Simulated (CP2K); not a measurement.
# AlSiH4SClO (SMILES [SiH3][O][Al]([SH])[Cl]) at GFN1-xTB, part 2 of 2

CP2K 2026.2. Earlier steps stand in the parts before.

### 3 The doublet anion, same level

molecule.xyz

```xyz
9

Si    -1.749200    -0.032600     0.068500
O     -0.122800     0.037600    -0.000700
Al     1.474900     0.512700    -0.068800
S      3.066900    -0.947500    -0.108100
Cl     1.979700     2.531300    -0.117400
H     -2.344900     0.812900    -0.998500
H     -2.188400    -1.438900    -0.123800
H     -2.220900     0.447500     1.393400
H      2.193200    -1.969300    -0.061700
```

qs.inp

```
&GLOBAL
 PROJECT qs
 RUN_TYPE ENERGY
 PRINT_LEVEL MEDIUM
&END GLOBAL

&FORCE_EVAL
 METHOD Quickstep
 &DFT
  CHARGE -1
  MULTIPLICITY 2
  UNRESTRICTED_KOHN_SHAM T
  ! Quickstep
  &QS
   METHOD XTB
   EPS_DEFAULT 1.0E-10
   &XTB
    GFN_TYPE 1
    CHECK_ATOMIC_CHARGES F
   &END XTB
  &END QS
  &POISSON
   PERIODIC NONE
   POISSON_SOLVER ANALYTIC
  &END POISSON
  &SCF
   SCF_GUESS ATOMIC
   EPS_SCF 1.0E-06
   MAX_SCF 30
   &OT ON
    MINIMIZER DIIS
    PRECONDITIONER FULL_SINGLE_INVERSE
   &END OT
   &OUTER_SCF
    EPS_SCF 1.0E-06
    MAX_SCF 5
   &END OUTER_SCF
  &END SCF
  &PRINT
   &MOMENTS
    PERIODIC F
    REFERENCE COM
    MAX_MOMENT 1
   &END MOMENTS
   &MO_CUBES
    NLUMO 5
    NHOMO -1
    WRITE_CUBE F
   &END MO_CUBES
   &HIRSHFELD OFF
   &END HIRSHFELD
  &END PRINT
 &END DFT
 ! structure
 &SUBSYS
  &CELL
   ABC [angstrom] 15.4 14.5 12.4
   PERIODIC NONE
  &END CELL
  &TOPOLOGY
   COORD_FILE_NAME molecule.xyz
   COORD_FILE_FORMAT XYZ
   &CENTER_COORDINATES
   &END CENTER_COORDINATES
  &END TOPOLOGY
 &END SUBSYS
&END FORCE_EVAL
```

On the command line:

```sh
$ OMP_NUM_THREADS=1 cp2k.psmp qs.inp > qs.out
```

The log of the run:

```text
CP2K| version string:                                       CP2K version 2026.2
 CP2K| Input file name                                                    qs.inp

 GLOBAL| Basis set file name                                           BASIS_SET
 GLOBAL| Potential file name                                           POTENTIAL
 GLOBAL| Coordinate file name                                       molecule.xyz
 GLOBAL| Method name                                                        CP2K
 GLOBAL| Project name                                                         qs
 GLOBAL| Run type                                                         ENERGY
 GLOBAL| FFT library                                                       FFTW3
 GLOBAL| Diagonalization library                                       ScaLAPACK
 GLOBAL| Global print level                                               MEDIUM
 GLOBAL| Total number of message passing processes                             1
 GLOBAL| Number of threads for this process                                    1
 GLOBAL| CPU model name                                 Intel(R) Xeon(R) 6975P-C

 CELL| Volume [angstrom^3]:                                          2768.920000
 CELL| Vector a [angstrom]:      15.400     0.000     0.000   |a| =    15.400000
 CELL| Vector b [angstrom]:       0.000    14.500     0.000   |b| =    14.500000
 CELL| Vector c [angstrom]:       0.000     0.000    12.400   |c| =    12.400000
 CELL| Angle (b,c), alpha [degree]:                                    90.000000
 CELL| Angle (a,c), beta  [degree]:                                    90.000000
 CELL| Angle (a,b), gamma [degree]:                                    90.000000
 CELL| Numerically orthorhombic:                                             YES
 CELL| Periodicity                                                          NONE

 GENERATE|  Preliminary Number of Bonds generated:                             0
 GENERATE|  Achieved consistency in connectivity generation.

 xTB| Parameter file                                             xTB1_parameters
 xTB| Basis expansion STO-NG                                                   6
 xTB| Basis expansion STO-NG for Hydrogen                                      4
 xTB| Repulsive pair potential accuracy                               0.1000E-09
 xTB| Repulsive enhancement factor                                      0.000000
 xTB| Halogen interaction potential                                            T
 xTB| Halogen interaction potential cutoff radius                         20.000
 xTB| Nonbonded interactions                                                   F
 xTB| vdW potential type:                                              DFTD3(BJ)
 xTB| D3 Dispersion: Parameter                                         dftd3.dat
 xTB| Huckel constants ks kp kd                        1.850     2.250     2.000
 xTB| Huckel constants ksp k2sh                                  2.080     2.850
 xTB| Mataga-Nishimoto exponent                                            2.000
 xTB| Repulsion potential exponent                                         1.500
 xTB| Coordination number scaling kcn(s) kcn(p) kc     0.006    -0.003    -0.005
 xTB| Electronegativity scaling                                           -0.007
 xTB| Halogen potential scaling kxr kx2                          1.300     0.440
 xTB| SCC mixer:                                                       AUTO
 xTB| tblite accuracy:                                                 1.000E+00
 xTB| tblite SCC mixer damping:                                            0.400
 xTB| tblite SCC mixer iterations:                                           250
 xTB| tblite SCC mixer memory:                                               250
 xTB| tblite SCC mixer solver:                                         GVD
 xTB| tblite SCC mixer omega0:                                         1.000E-02
 xTB| tblite SCC mixer min weight:                                     1.000E+00
 xTB| tblite SCC mixer max weight:                                     1.000E+05
 xTB| tblite SCC mixer weight factor:                                  1.000E-02

 vdW POTENTIAL|                                                   Pair Potential
 vdW POTENTIAL|          DFT-D3 (Version 3.1)
 vdW POTENTIAL|          Potential Form: S. Grimme et al, JCP 132: 154104 (2010)
 vdW POTENTIAL|          BJ Damping: S. Grimme et al, JCC 32: 1456 (2011)
 vdW POTENTIAL|          Cutoff Radius [Bohr]:                             15.00
 vdW POTENTIAL|          s6 Scaling Factor:                               1.0000
 vdW POTENTIAL|          a1 Damping Factor:                               0.6300
 vdW POTENTIAL|          s8 Scaling Factor:                               2.4000
 vdW POTENTIAL|          a2 Damping Factor:                               5.0000
 vdW POTENTIAL|          Cutoff for CN calculation:                   0.1000E-05

 ATOMIC KIND INFORMATION

  1. Atomic kind: Si                                    Number of atoms:       1

     Orbital Basis Set                                            Silicon_STO-6G

       Number of orbital shell sets:                                           3
       Number of orbital shells:                                               3
       Number of primitive Cartesian functions:                               18
       Number of Cartesian basis functions:                                   10
       Number of spherical basis functions:                                    9
       Norm type:                                                              2

[... 150 lines left out ...]
 Number of orbital functions:                                                 48
 Number of independent orbital functions:                                     48

 SCF WAVEFUNCTION OPTIMIZATION

  ----------------------------------- OT ---------------------------------------
  Minimizer      : DIIS                : direct inversion
                                         in the iterative subspace
                                         using   7 DIIS vectors
                                         safer DIIS on
  Preconditioner : FULL_SINGLE_INVERSE : inversion of
                                         H + eS - 2*(Sc)(c^T*H*c+const)(Sc)^T
  Precond_solver : DEFAULT
  stepsize       :    0.08000000                  energy_gap     :    0.08000000
  eps_taylor     :   0.10000E-15                  max_taylor     :             4
  ----------------------------------- OT ---------------------------------------

  Step     Update method      Time    Convergence         Total energy    Change
  ------------------------------------------------------------------------------
     1 OT DIIS     0.80E-01    0.0     0.04611162       -18.2389671219 -1.82E+01
     2 OT DIIS     0.80E-01    0.0     0.01179975       -18.3845693854 -1.46E-01
     3 OT DIIS     0.80E-01    0.0     0.00649030       -18.3981152774 -1.35E-02
[... 18 lines of this table left out ...]
    22 OT DIIS     0.80E-01    0.0     0.00000095       -18.4055936476 -4.82E-10

  *** SCF run converged in    22 steps ***

  Core Hamiltonian energy:                                    -18.61120642916055
  Repulsive potential energy:                                   0.08000837392871
  Electronic energy:                                            0.13243225345736
  DFTB3 3rd order energy:                                      -0.00318477399102
  Dispersion energy:                                           -0.00364307180974
  Correction for halogen bonding:                               0.00000000000000

  Total energy:                                               -18.40559364757524

  outer SCF iter =    1 RMS gradient =   0.95E-06 energy =        -18.4055936476
  outer SCF loop converged in   1 iterations or   22 steps

 MULLIKEN POPULATION ANALYSIS

 # Atom  Element  Kind  Atomic population (alpha,beta)   Net charge  Spin moment
      1   Si         1           1.962083     1.827113     0.210804     0.134970
      2   O          2           3.240361     3.210060    -0.450421     0.030301
      3   Al         3           1.637877     1.156768     0.205355     0.481110
[... 5 lines of this table left out ...]
      9   H          6           0.457482     0.443185     0.099334     0.014297
 # Total charge and spin        16.000000    15.000000    -1.000000

 TB_DIPOLE| Dipole type                                             non-periodic
 TB_DIPOLE| Ref. Point [Bohr]      15.89114556      14.10650782      11.24563893
 TB_DIPOLE| Moment [a.u.]           0.40010398      -0.60361136      -0.00773323
 TB_DIPOLE| Moment [Debye]          1.01696279      -1.53422691      -0.01965590
 TB_DIPOLE| Derivative [a.u.]       0.00000000       0.00000000       0.00000000

 -------------------------------------------------------------------------------
 ----                             MULTIGRID INFO                            ----
 -------------------------------------------------------------------------------
 total grid count     :         10100              cutoff [a.u.]            1.00

 PW_GRID| Information for grid number                                          2
 PW_GRID| Cutoff [a.u.]                                                      1.0
 PW_GRID| spherical cutoff:                                                   NO
 PW_GRID|   Bounds   1             -7       7                Points:          15
 PW_GRID|   Bounds   2             -7       7                Points:          15
 PW_GRID|   Bounds   3             -6       5                Points:          12
 PW_GRID| Volume element (a.u.^3)   6.921         Volume (a.u.^3)     18685.5986
 PW_GRID| Grid span                                                    FULLSPACE

 POISSON| Solver                                                        ANALYTIC
 POISSON| Periodicity                                                       NONE

  Eigenvalues of the occupied subspace spin            1
 ---------------------------------------------
      -0.72657951     -0.67069365     -0.57709423     -0.44349131
      -0.37687011     -0.36611622     -0.36476162     -0.35370936
      -0.33044925     -0.31691323     -0.31436786     -0.29732103
      -0.29691416     -0.26871897     -0.24508695     -0.07840524
 Fermi Energy [eV] :   -2.133515

  Eigenvalues of the occupied subspace spin            2
 ---------------------------------------------
      -0.72657951     -0.67069365     -0.57709423     -0.44349131
      -0.37687011     -0.36611622     -0.36476162     -0.35370936
      -0.33044925     -0.31691323     -0.31436786     -0.29732103
      -0.29691416     -0.26871897     -0.24508695
 Fermi Energy [eV] :   -6.669155

 ENERGY| Total FORCE_EVAL ( QS ) energy [hartree]            -18.405593647575238

 MEMORY| Estimated peak process memory [MiB]                                 204

 -------------------------------------------------------------------------------
 ----                             MULTIGRID INFO                            ----
 -------------------------------------------------------------------------------
 total grid count     :         18070              cutoff [a.u.]            1.00

 -------------------------------------------------------------------------------
 -                                                                             -
 -                                T I M I N G                                  -
 -                                                                             -
 -------------------------------------------------------------------------------
 SUBROUTINE                       CALLS  ASD         SELF TIME        TOTAL TIME
                                MAXIMUM       AVERAGE  MAXIMUM  AVERAGE  MAXIMUM
 CP2K                                 1  1.0    0.006    0.006    0.323    0.323
 qs_energies                          1  2.0    0.000    0.000    0.260    0.260
 scf_env_do_scf                       1  3.0    0.000    0.000    0.249    0.249
 scf_env_do_scf_inner_loop           22  4.0    0.001    0.001    0.234    0.234
 qs_scf_new_mos                      22  5.0    0.000    0.000    0.219    0.219
 qs_scf_loop_do_ot                   22  6.0    0.000    0.000    0.219    0.219
 ot_scf_mini                         22  7.0    0.000    0.000    0.210    0.210
 dbcsr_multiply_generic            1075 10.1    0.012    0.012    0.194    0.194
 ot_mini                             22  8.0    0.000    0.000    0.140    0.140
 qs_ot_get_derivative                44  9.0    0.000    0.000    0.121    0.121
 make_m2s                          2150 11.1    0.006    0.006    0.099    0.099
 make_images                       2150 12.1    0.014    0.014    0.063    0.063
 qs_init_subsys                       1  2.0    0.002    0.002    0.055    0.055
 qs_ot_get_derivative_diag           28 10.0    0.000    0.000    0.053    0.053
 qs_ot_get_p                         46  7.9    0.000    0.000    0.047    0.047
 -------------------------------------------------------------------------------

 -------------------------------------------------------------------------------
```

It took 1.2 s on 1 thread of Intel Xeon 6975P-C (Granite Rapids), shared host; peak memory 0.19 GiB.

### 4 Summary of results

The summary covers parts 1 to 2.

Level: GFN1-xTB.

| quantity | value |
| --- | --- |
| singlet AlSiH4SClO: total energy | -18.23375 Eh |
| singlet AlSiH4SClO: dipole moment (from atomic charges alone) | 1.66 D |
| singlet AlSiH4SClO: HOMO energy | -12.02 eV |
| singlet AlSiH4SClO: dispersion energy | -9.56 kJ/mol |
| doublet anion: total energy | -18.40559 Eh |
| doublet anion: HOMO energy (highest over α and β) | -2.13 eV |
| doublet anion: dispersion energy | -9.56 kJ/mol |
| vertical electron affinity (to the doublet anion) | 4.676 eV |

What this shows: At fixed nuclei the extra electron is bound by 4.68 eV (451 kJ/mol). A minimal valence basis can't be trusted even for the sign of an electron affinity. No empirical shift is applied, and without it xTB methods put this difference several eV too high. The dipole (singlet AlSiH4SClO) comes from point charges on the atoms alone, without atomic dipoles, so it is partial.
